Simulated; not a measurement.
# AlClH5NO2: two geometries relaxed, part 2 of 2

Aim: relax the geometries before and after the reaction (ligand exchange), and see whether they are two minima and how far apart in energy. Meant to form: Al1–N7, H10–Cl2; to break: Al1–Cl2, H10–N7. The start is a guess near the saddle point, from which both ends are pulled out.

RKS PBE-D4/6-31G*.

### 5 Pulling towards end B

Springs on the bonds that form and break draw the guess towards this end; the thresholds are loose.

input.yaml reads:

```yaml
crystal:
  periodic: [false, false, false]
  atoms:
    - { symbol: Al, position_ang: [0.0, 0.0, 0.0] }
    - { symbol: Cl, position_ang: [0.0, 0.0, 2.58] }
    - { symbol: O, position_ang: [1.5415, 0.0, -0.89] }
    - { symbol: H, position_ang: [1.8414, -0.9519, -1.0449] }
    - { symbol: O, position_ang: [-1.5415, 0.0, -0.89] }
    - { symbol: H, position_ang: [-2.0512, -0.8467, -0.6815] }
    - { symbol: "N", position_ang: [0.0995, 2.1044, 0.7] }
    - { symbol: H, position_ang: [0.493, 2.3259, 1.659] }
    - { symbol: H, position_ang: [-0.2465, 2.8877, 0.0753] }
    - { symbol: H, position_ang: [0.0692, 1.4632, 1.8747] }
basis:
  gaussian: { orbitals: "6-31G*" }
hamiltonian:
  xc: pbe
  dispersion: d4
relax:
  f_tol: 0.15
  max_steps: 25
  restrain:
    - { distance: [0, 6], at: 1.92, k: 30.0 }
    - { distance: [9, 1], at: 1.37, k: 30.0 }
    - { distance: [0, 1], at: 3.43, k: 30.0 }
    - { distance: [9, 6], at: 2.26, k: 30.0 }
```

On the command line:

```bash
$ dft run input.yaml --threads 2 --pin off --max-ram 3072MiB --backend cpu --events-out ev --progress --plain --runs-dir out
```

The log of the run:

```text
Warning: RAYON_NUM_THREADS=2 ignored (pool sized by the plan → 2); use --threads N
The last accepted step is kept in <dir> (removed where the run ends without a failure and the disk answers)
Engine: dft, aarch64-unknown-linux-gnu
Functional definition: PBE
  parameter kappa = 0.804
  parameter beta = 0.06672455060314922
  exchange = pbe_x(kappa = kappa, mu = beta*pi^2/3)
  correlation = pbe_c(beta = beta)
1113 factors; their error is unknown
mean field evaluation 1: about -24751.2581 eV, gradient 9.9e1 eV
mean field evaluation 2: about -24615.0048 eV, gradient 2.4e2 eV
mean field evaluation 4: about -24768.6251 eV, gradient 2.2e1 eV
mean field evaluation 8: about -24769.8248 eV, gradient 5.0e-1 eV
mean field evaluation 16: about -24769.7880 eV, gradient 2.6e-3 eV
mean field -24769.78796117 eV, -910.2729180075 hartree, gradient 1.2e-5 eV, S^2 0.000000; 0 other end points of the search recorded, 0 dependent functions left out
the calculation of the forces begins
reference -24769.78800841 eV, -910.2729197437 hartree; 29, 29 occupied and 64, 64 virtual orbitals, 1113 factors
relax step   1: F+E_penalty+E_count = -24769.98487848 eV  Δ(F+E_penalty+E_count) = +0.000e0 eV  max|allowed force component| = 3.877e0 eV/Å  E_restraint = 25.90229401 eV  max|allowed force component, restraints' pulls added| = 2.744e1 eV/Å  Δτ_max = 0.0000 Å  (30 SCF iters, accepted)
  distance Al 0 - N 6 = 2.2200 Å
  distance H 9 - Cl 1 = 1.6258 Å
  distance Al 0 - Cl 1 = 2.5800 Å
  distance H 9 - N 6 = 1.3386 Å
these checks for a lower state are left out or cut short: starts, cluster_reference, orbital_swaps, neighbouring_geometries, increment
1113 factors; their error is unknown
mean field -24770.37277173 eV, -910.2944093994 hartree, gradient 6.6e-6 eV, S^2 0.000000; 0 other end points of the search recorded, 0 dependent functions left out
the calculation of the forces begins
reference -24770.37281900 eV, -910.2944111365 hartree; 29, 29 occupied and 64, 64 virtual orbitals, 1113 factors
relax step   2: F+E_penalty+E_count = -24770.56635961 eV  Δ(F+E_penalty+E_count) = -5.815e-1 eV  max|allowed force component| = 4.069e0 eV/Å  E_restraint = 11.31286712 eV  max|allowed force component, restraints' pulls added| = 1.908e1 eV/Å  Δτ_max = 0.1948 Å  (34 SCF iters, accepted)
  distance Al 0 - N 6 = 2.1171 Å
  distance H 9 - Cl 1 = 1.5073 Å
  distance Al 0 - Cl 1 = 2.8864 Å
  distance H 9 - N 6 = 1.6268 Å
these checks for a lower state are left out or cut short: starts, cluster_reference, orbital_swaps, neighbouring_geometries, increment
1113 factors; their error is unknown
mean field evaluation 32: about -24770.8430 eV, gradient 1.5e-1 eV
mean field -24770.84307984 eV, -910.3116929035 hartree, gradient 8.1e-6 eV, S^2 0.000000; 0 other end points of the search recorded, 0 dependent functions left out
the calculation of the forces begins
reference -24770.84312747 eV, -910.3116946539 hartree; 29, 29 occupied and 64, 64 virtual orbitals, 1113 factors
relax step   3: F+E_penalty+E_count = -24771.03450400 eV  Δ(F+E_penalty+E_count) = -4.681e-1 eV  max|allowed force component| = 3.845e0 eV/Å  E_restraint = 3.25830437 eV  max|allowed force component, restraints' pulls added| = 9.730e0 eV/Å  Δτ_max = 0.1948 Å  (36 SCF iters, accepted)
  distance Al 0 - N 6 = 2.0155 Å
  distance H 9 - Cl 1 = 1.3951 Å
  distance Al 0 - Cl 1 = 3.1228 Å
  distance H 9 - N 6 = 1.9237 Å
these checks for a lower state are left out or cut short: starts, cluster_reference, orbital_swaps, neighbouring_geometries, increment
1113 factors; their error is unknown
mean field -24771.61074918 eV, -910.3399042315 hartree, gradient 7.3e-6 eV, S^2 0.000000; 0 other end points of the search recorded, 0 dependent functions left out
the calculation of the forces begins
reference -24771.61079707 eV, -910.3399059916 hartree; 29, 29 occupied and 64, 64 virtual orbitals, 1113 factors
relax step   4: F+E_penalty+E_count = -24771.79860629 eV  Δ(F+E_penalty+E_count) = -7.641e-1 eV  max|allowed force component| = 2.171e0 eV/Å  E_restraint = 0.13550511 eV  max|allowed force component, restraints' pulls added| = 2.042e0 eV/Å  Δτ_max = 0.1949 Å  (36 SCF iters, accepted)
  distance Al 0 - N 6 = 1.9021 Å
  distance H 9 - Cl 1 = 1.3362 Å
  distance Al 0 - Cl 1 = 3.3743 Å
  distance H 9 - N 6 = 2.1932 Å
these checks for a lower state are left out or cut short: starts, cluster_reference, orbital_swaps, neighbouring_geometries, increment
1113 factors; their error is unknown
mean field -24771.99367631 eV, -910.3539765441 hartree, gradient 1.9e-5 eV, S^2 0.000000; 0 other end points of the search recorded, 0 dependent functions left out
the calculation of the forces begins
reference -24771.99372422 eV, -910.3539783046 hartree; 29, 29 occupied and 64, 64 virtual orbitals, 1113 factors
relax step   5: F+E_penalty+E_count = -24772.18004322 eV  Δ(F+E_penalty+E_count) = -3.814e-1 eV  max|allowed force component| = 1.233e0 eV/Å  E_restraint = 0.03196075 eV  max|allowed force component, restraints' pulls added| = 5.571e-1 eV/Å  Δτ_max = 0.1945 Å  (29 SCF iters, accepted)
  distance Al 0 - N 6 = 1.8801 Å
  distance H 9 - Cl 1 = 1.3490 Å
  distance Al 0 - Cl 1 = 3.4363 Å
  distance H 9 - N 6 = 2.2675 Å
these checks for a lower state are left out or cut short: starts, cluster_reference, orbital_swaps, neighbouring_geometries, increment
1113 factors; their error is unknown
mean field -24772.16984057 eV, -910.3604504613 hartree, gradient 8.6e-6 eV, S^2 0.000000; 0 other end points of the search recorded, 0 dependent functions left out
the calculation of the forces begins
reference -24772.16988820 eV, -910.3604522114 hartree; 29, 29 occupied and 64, 64 virtual orbitals, 1113 factors
relax step   6: F+E_penalty+E_count = -24772.35742546 eV  Δ(F+E_penalty+E_count) = -1.774e-1 eV  max|allowed force component| = 1.666e0 eV/Å  E_restraint = 0.02969956 eV  max|allowed force component, restraints' pulls added| = 1.074e0 eV/Å  Δτ_max = 0.1948 Å  (29 SCF iters, accepted)
  distance Al 0 - N 6 = 1.8782 Å
  distance H 9 - Cl 1 = 1.3556 Å
  distance Al 0 - Cl 1 = 3.4338 Å
  distance H 9 - N 6 = 2.2631 Å
these checks for a lower state are left out or cut short: starts, cluster_reference, orbital_swaps, neighbouring_geometries, increment
1113 factors; their error is unknown
mean field evaluation 64: about -24772.2999 eV, gradient 1.8e-5 eV
mean field -24772.29989342 eV, -910.3652298151 hartree, gradient 1.8e-5 eV, S^2 0.000000; 0 other end points of the search recorded, 0 dependent functions left out
the calculation of the forces begins
reference -24772.29994068 eV, -910.3652315519 hartree; 29, 29 occupied and 64, 64 virtual orbitals, 1113 factors
relax step   7: F+E_penalty+E_count = -24772.48709606 eV  Δ(F+E_penalty+E_count) = -1.297e-1 eV  max|allowed force component| = 1.301e0 eV/Å  E_restraint = 0.03304336 eV  max|allowed force component, restraints' pulls added| = 1.128e0 eV/Å  Δτ_max = 0.1950 Å  (28 SCF iters, accepted)
  distance Al 0 - N 6 = 1.8771 Å
  distance H 9 - Cl 1 = 1.3560 Å
  distance Al 0 - Cl 1 = 3.4301 Å
  distance H 9 - N 6 = 2.2470 Å
these checks for a lower state are left out or cut short: starts, cluster_reference, orbital_swaps, neighbouring_geometries, increment
1113 factors; their error is unknown
mean field -24772.38819484 eV, -910.3684748326 hartree, gradient 1.9e-5 eV, S^2 0.000000; 0 other end points of the search recorded, 0 dependent functions left out
the calculation of the forces begins
reference -24772.38824182 eV, -910.3684765591 hartree; 29, 29 occupied and 64, 64 virtual orbitals, 1113 factors
relax step   8: F+E_penalty+E_count = -24772.57617182 eV  Δ(F+E_penalty+E_count) = -8.908e-2 eV  max|allowed force component| = 1.225e0 eV/Å  E_restraint = 0.03503684 eV  max|allowed force component, restraints' pulls added| = 6.368e-1 eV/Å  Δτ_max = 0.1994 Å  (28 SCF iters, accepted)
  distance Al 0 - N 6 = 1.8747 Å
  distance H 9 - Cl 1 = 1.3573 Å
  distance Al 0 - Cl 1 = 3.4330 Å
  distance H 9 - N 6 = 2.2495 Å
these checks for a lower state are left out or cut short: starts, cluster_reference, orbital_swaps, neighbouring_geometries, increment
1113 factors; their error is unknown
mean field -24772.47033230 eV, -910.3714933284 hartree, gradient 7.1e-6 eV, S^2 0.000000; 0 other end points of the search recorded, 0 dependent functions left out
the calculation of the forces begins
reference -24772.47037921 eV, -910.3714950524 hartree; 29, 29 occupied and 64, 64 virtual orbitals, 1113 factors
relax step   9: F+E_penalty+E_count = -24772.65782517 eV  Δ(F+E_penalty+E_count) = -8.165e-2 eV  max|allowed force component| = 1.367e0 eV/Å  E_restraint = 0.03821367 eV  max|allowed force component, restraints' pulls added| = 3.359e-1 eV/Å  Δτ_max = 0.2000 Å  (28 SCF iters, accepted)
  distance Al 0 - N 6 = 1.8748 Å
  distance H 9 - Cl 1 = 1.3530 Å
  distance Al 0 - Cl 1 = 3.4298 Å
  distance H 9 - N 6 = 2.2454 Å
these checks for a lower state are left out or cut short: starts, cluster_reference, orbital_swaps, neighbouring_geometries, increment
1113 factors; their error is unknown
mean field -24772.50287664 eV, -910.3726893110 hartree, gradient 5.2e-6 eV, S^2 0.000000; 0 other end points of the search recorded, 0 dependent functions left out
the calculation of the forces begins
reference -24772.50292316 eV, -910.3726910206 hartree; 29, 29 occupied and 64, 64 virtual orbitals, 1113 factors
relax step  10: F+E_penalty+E_count = -24772.69041234 eV  Δ(F+E_penalty+E_count) = -3.259e-2 eV  max|allowed force component| = 1.407e0 eV/Å  E_restraint = 0.03627377 eV  max|allowed force component, restraints' pulls added| = 8.858e-2 eV/Å  Δτ_max = 0.1951 Å  (35 SCF iters, accepted)
  distance Al 0 - N 6 = 1.8770 Å
  distance H 9 - Cl 1 = 1.3515 Å
  distance Al 0 - Cl 1 = 3.4286 Å
  distance H 9 - N 6 = 2.2450 Å
these checks for a lower state are left out or cut short: starts, cluster_reference, orbital_swaps, neighbouring_geometries, increment
1113 factors; their error is unknown
mean field -24772.44139405 eV, -910.3704298675 hartree, gradient 1.2e-5 eV, S^2 0.000000; 0 other end points of the search recorded, 0 dependent functions left out
the calculation of the forces begins
reference -24772.44144047 eV, -910.3704315735 hartree; 29, 29 occupied and 64, 64 virtual orbitals, 1113 factors
relax step  11: F+E_penalty+E_count = -24772.62773084 eV  Δ(F+E_penalty+E_count) = +6.268e-2 eV  max|allowed force component| = 1.131e0 eV/Å  E_restraint = 0.02739713 eV  max|allowed force component, restraints' pulls added| = 1.115e0 eV/Å  Δτ_max = 0.1950 Å  (28 SCF iters, rejected (line search))
  distance Al 0 - N 6 = 1.8789 Å
  distance H 9 - Cl 1 = 1.3720 Å
  distance Al 0 - Cl 1 = 3.4300 Å
  distance H 9 - N 6 = 2.2486 Å
these checks for a lower state are left out or cut short: starts, cluster_reference, orbital_swaps, neighbouring_geometries, increment
1113 factors; their error is unknown
mean field evaluation 96: about -24772.5381 eV, gradient 5.2e-2 eV
mean field -24772.49954920 eV, -910.3725670297 hartree, gradient 8.2e-6 eV, S^2 0.000000; 0 other end points of the search recorded, 0 dependent functions left out
the calculation of the forces begins
reference -24772.49959589 eV, -910.3725687456 hartree; 29, 29 occupied and 64, 64 virtual orbitals, 1113 factors
relax step  12: F+E_penalty+E_count = -24772.68643308 eV  Δ(F+E_penalty+E_count) = +3.979e-3 eV  max|allowed force component| = 1.253e0 eV/Å  E_restraint = 0.03473992 eV  max|allowed force component, restraints' pulls added| = 5.525e-1 eV/Å  Δτ_max = 0.0954 Å  (29 SCF iters, rejected (line search))
  distance Al 0 - N 6 = 1.8770 Å
  distance H 9 - Cl 1 = 1.3536 Å
  distance Al 0 - Cl 1 = 3.4288 Å
  distance H 9 - N 6 = 2.2458 Å
these checks for a lower state are left out or cut short: starts, cluster_reference, orbital_swaps, neighbouring_geometries, increment
1113 factors; their error is unknown
mean field -24772.50666675 eV, -910.3728285950 hartree, gradient 4.8e-6 eV, S^2 0.000000; 0 other end points of the search recorded, 0 dependent functions left out
the calculation of the forces begins
reference -24772.50671331 eV, -910.3728303059 hartree; 29, 29 occupied and 64, 64 virtual orbitals, 1113 factors
relax step  13: F+E_penalty+E_count = -24772.69395826 eV  Δ(F+E_penalty+E_count) = -3.546e-3 eV  max|allowed force component| = 1.323e0 eV/Å  E_restraint = 0.03630267 eV  max|allowed force component, restraints' pulls added| = 7.019e-2 eV/Å  Δτ_max = 0.0457 Å  (29 SCF iters, accepted)
  distance Al 0 - N 6 = 1.8772 Å
  distance H 9 - Cl 1 = 1.3512 Å
  distance Al 0 - Cl 1 = 3.4267 Å
  distance H 9 - N 6 = 2.2451 Å
1113 factors; their error is unknown
mean field -24772.50666675 eV, -910.3728285950 hartree, gradient 8.4e-6 eV, S^2 0.000000; 1 other end points of the search recorded, 0 dependent functions left out
the calculation of the forces begins
reference -24772.50671331 eV, -910.3728303059 hartree; 29, 29 occupied and 64, 64 virtual orbitals, 1113 factors
Total energy: -24772.69400481 eV, -910.3797131418 hartree
Atom 0 at     0.061437     0.560025    -0.351561 Å, force     0.076999     1.109909     0.676120 eV/Å
Atom 1 at    -0.288400    -0.226981     2.965119 Å, force     0.087934     0.591481    -0.324158 eV/Å
Atom 2 at     1.592350    -0.173849    -0.640221 Å, force    -0.023129    -0.009409    -0.002811 eV/Å
Atom 3 at     1.628916    -1.057378    -1.045508 Å, force     0.017495     0.003479    -0.005823 eV/Å
Atom 4 at    -1.495610     0.018907    -0.853124 Å, force     0.004294    -0.020092     0.019283 eV/Å
Atom 5 at    -1.742808    -0.914068    -0.728079 Å, force    -0.009872     0.019056    -0.011517 eV/Å
Atom 6 at     0.149188     2.207387     0.544203 Å, force    -0.043351    -1.322643    -0.215175 eV/Å
Atom 7 at     1.034281     2.718304     0.577436 Å, force    -0.070188    -0.034637    -0.016808 eV/Å
Atom 8 at    -0.635984     2.857391     0.498180 Å, force    -0.003142    -0.001005    -0.007518 eV/Å
Atom 9 at    -0.097971     0.992862     2.416154 Å, force    -0.037040    -0.336138    -0.111594 eV/Å
Dipole moment:     0.007700     0.039627    -0.349764 e Å
```

Wall time 28 s (2 threads of Arm Neoverse V1, shared host); peak memory 0.15 GiB.

Step by step:

| step | energy from step 1 (eV) | largest force component (eV/Å) |
| --- | --- | --- |
| 1 | 0.0000 | 3.8775 |
| 2 | -0.5815 | 4.0693 |
| 3 | -1.0496 | 3.8448 |
| 4 | -1.8137 | 2.1714 |
| 5 | -2.1952 | 1.2333 |
| 6 | -2.3725 | 1.6658 |
| 7 | -2.5022 | 1.3013 |
| 8 | -2.5913 | 1.2246 |
| 9 | -2.6729 | 1.3672 |
| 10 | -2.7055 | 1.4072 |
| 11x | -2.6429 | 1.1308 |
| 12x | -2.7016 | 1.2532 |
| 13 | -2.7091 | 1.3226 |

Step 1 is the start. 2 steps were tried and not accepted (11, 12; marked x where the table lists them). Energies and forces in the table leave out the springs, which the log lists apart; the run stops on the force with the springs' pull added.

After: Bond lengths: Al1–O3 1.722 Å, O3–H4 0.973 Å, Al1–O5 1.723 Å, O5–H6 0.973 Å, Al1–N7 1.877 Å, N7–H8 1.023 Å, N7–H9 1.020 Å, Cl2–H10 1.351 Å. Angles: Al1–O3–H4 119.4°, O3–Al1–O5 128.4°, O3–Al1–N7 114.4°, O5–Al1–N7 117.2°, Al1–O5–H6 119.6°, Al1–N7–H8 119.6°, Al1–N7–H9 120.1°, H8–N7–H9 110.4°.

Pairs that crossed the distance rule for bonds on the way: came closer Cl2–H10; moved apart Al1–Cl2.

### 6 End point B

It starts where the restrained run ended.

input.yaml reads:

```yaml
crystal:
  periodic: [false, false, false]
  atoms:
    - { symbol: Al, position_ang: [0.061437, 0.560025, -0.351561] }
    - { symbol: Cl, position_ang: [-0.2884, -0.226981, 2.965119] }
    - { symbol: O, position_ang: [1.59235, -0.173849, -0.640221] }
    - { symbol: H, position_ang: [1.628916, -1.057378, -1.045508] }
    - { symbol: O, position_ang: [-1.49561, 0.018907, -0.853124] }
    - { symbol: H, position_ang: [-1.742808, -0.914068, -0.728079] }
    - { symbol: "N", position_ang: [0.149188, 2.207387, 0.544203] }
    - { symbol: H, position_ang: [1.034281, 2.718304, 0.577436] }
    - { symbol: H, position_ang: [-0.635984, 2.857391, 0.49818] }
    - { symbol: H, position_ang: [-0.097971, 0.992862, 2.416154] }
basis:
  gaussian: { orbitals: "6-31G*" }
hamiltonian:
  xc: pbe
  dispersion: d4
relax:
  f_tol: 0.03
  max_steps: 50
```

On the command line:

```bash
$ dft run input.yaml --threads 2 --pin off --max-ram 3072MiB --backend cpu --events-out ev --progress --plain --runs-dir out
```

The log of the run, shortened:

```text
Warning: RAYON_NUM_THREADS=2 ignored (pool sized by the plan → 2); use --threads N
[...]
[... 1 set-up line as earlier in the session ...]
[...]
1113 factors; their error is unknown
[...]
mean field -24772.50668185 eV, -910.3728291499 hartree, gradient 5.1e-5 eV, S^2 0.000000; 0 other end points of the search recorded, 0 dependent functions left out
[...]
reference -24772.50672920 eV, -910.3728308899 hartree; 29, 29 occupied and 64, 64 virtual orbitals, 1113 factors
relax step   1: F+E_penalty+E_count = -24772.69397335 eV  Δ(F+E_penalty+E_count) = +0.000e0 eV  max|allowed force component| = 1.323e0 eV/Å  Δτ_max = 0.0000 Å  (26 SCF iters, accepted)
[...]
relax step   5: F+E_penalty+E_count = -24773.25146588 eV  Δ(F+E_penalty+E_count) = -1.558e-1 eV  max|allowed force component| = 1.761e0 eV/Å  Δτ_max = 0.0694 Å  (28 SCF iters, accepted)
[...]
Total energy: -24774.99481739 eV, -910.4642664444 hartree
Atom 0 at    -0.004660     0.075004     0.261564 Å, force    -0.004520    -0.011141    -0.003218 eV/Å
Atom 1 at    -0.256672    -0.911095     2.177078 Å, force     0.001090     0.000481     0.000751 eV/Å
Atom 2 at     1.582184     0.060319    -0.456472 Å, force    -0.007986     0.017760     0.006045 eV/Å
Atom 3 at     1.872496    -0.757914    -0.894507 Å, force     0.001329    -0.008007    -0.003411 eV/Å
Atom 4 at    -1.429160     0.043111    -0.743137 Å, force    -0.000134    -0.014140     0.010521 eV/Å
Atom 5 at    -2.096434    -0.621902    -0.495325 Å, force     0.010350     0.016250    -0.005341 eV/Å
Atom 6 at     0.112255     2.017059     0.815550 Å, force    -0.001368     0.003099    -0.004815 eV/Å
Atom 7 at     1.033485     2.378587     0.536729 Å, force    -0.000652    -0.005843     0.001097 eV/Å
Atom 8 at    -0.615580     2.572470     0.349731 Å, force     0.000621     0.004452     0.000073 eV/Å
Atom 9 at     0.007485     2.126963     1.831388 Å, force     0.001271    -0.002911    -0.001702 eV/Å
Dipole moment:    -0.004658     0.838645    -0.002285 e Å
```

It took 36 s on 2 threads of Arm Neoverse V1, shared host; peak memory 0.15 GiB.

Relaxation path:

| step | energy from step 1 (eV) | largest force component (eV/Å) |
| --- | --- | --- |
| 1 | 0.0000 | 1.3227 |
| 2 | -0.1745 | 0.5310 |
| 3 | -0.2783 | 1.1593 |
| 4 | -0.4017 | 1.8485 |
| 5 | -0.5575 | 1.7610 |
| 6 | -1.1474 | 2.2957 |
| 7 | -1.6693 | 2.0791 |
| 8 | -2.0361 | 0.7573 |
| 9 | -2.1803 | 0.5349 |
| 10 | -2.1838 | 1.6287 |
| 11 | -2.2588 | 0.7247 |
| 12 | -2.2862 | 0.4301 |
| 13 | -2.2943 | 0.1596 |
| 14 | -2.3000 | 0.0495 |
| 15 | -2.3002 | 0.0666 |
| 16 | -2.3008 | 0.0178 |

Step 1 is the start.

After: Bond lengths: Al1–Cl2 2.169 Å, Al1–O3 1.742 Å, O3–H4 0.972 Å, Al1–O5 1.743 Å, O5–H6 0.974 Å, Al1–N7 2.023 Å, N7–H8 1.028 Å, N7–H9 1.027 Å, N7–H10 1.027 Å. Angles: Cl2–Al1–O3 117.8°, Cl2–Al1–O5 113.9°, Cl2–Al1–N7 101.6°, O3–Al1–O5 120.4°, O3–Al1–N7 93.9°, O5–Al1–N7 102.9°, Al1–O3–H4 117.7°, Al1–O5–H6 115.2°, Al1–N7–H8 108.4°, Al1–N7–H9 110.7°, Al1–N7–H10 111.6°, H8–N7–H9 108.8°, H8–N7–H10 108.8°, H9–N7–H10 108.6°.

Pairs that crossed the distance rule for bonds on the way: came closer Al1–Cl2, N7–H10; moved apart Cl2–H10.

### 7 Outcome

What follows sums up all 2 parts.

| quantity | value |
| --- | --- |
| end A | 11 moves, 1.183 eV lower |
| end B | 15 moves, 2.301 eV lower |
| largest difference between the ends | 0.03 Å |
| end B relative to end A | -0.000 eV |

**Reading.** Both starts fell into the same minimum (no atom differs by more than 0.03 Å), so from this start no second minimum was found and no band was run; another arrangement could still be one.
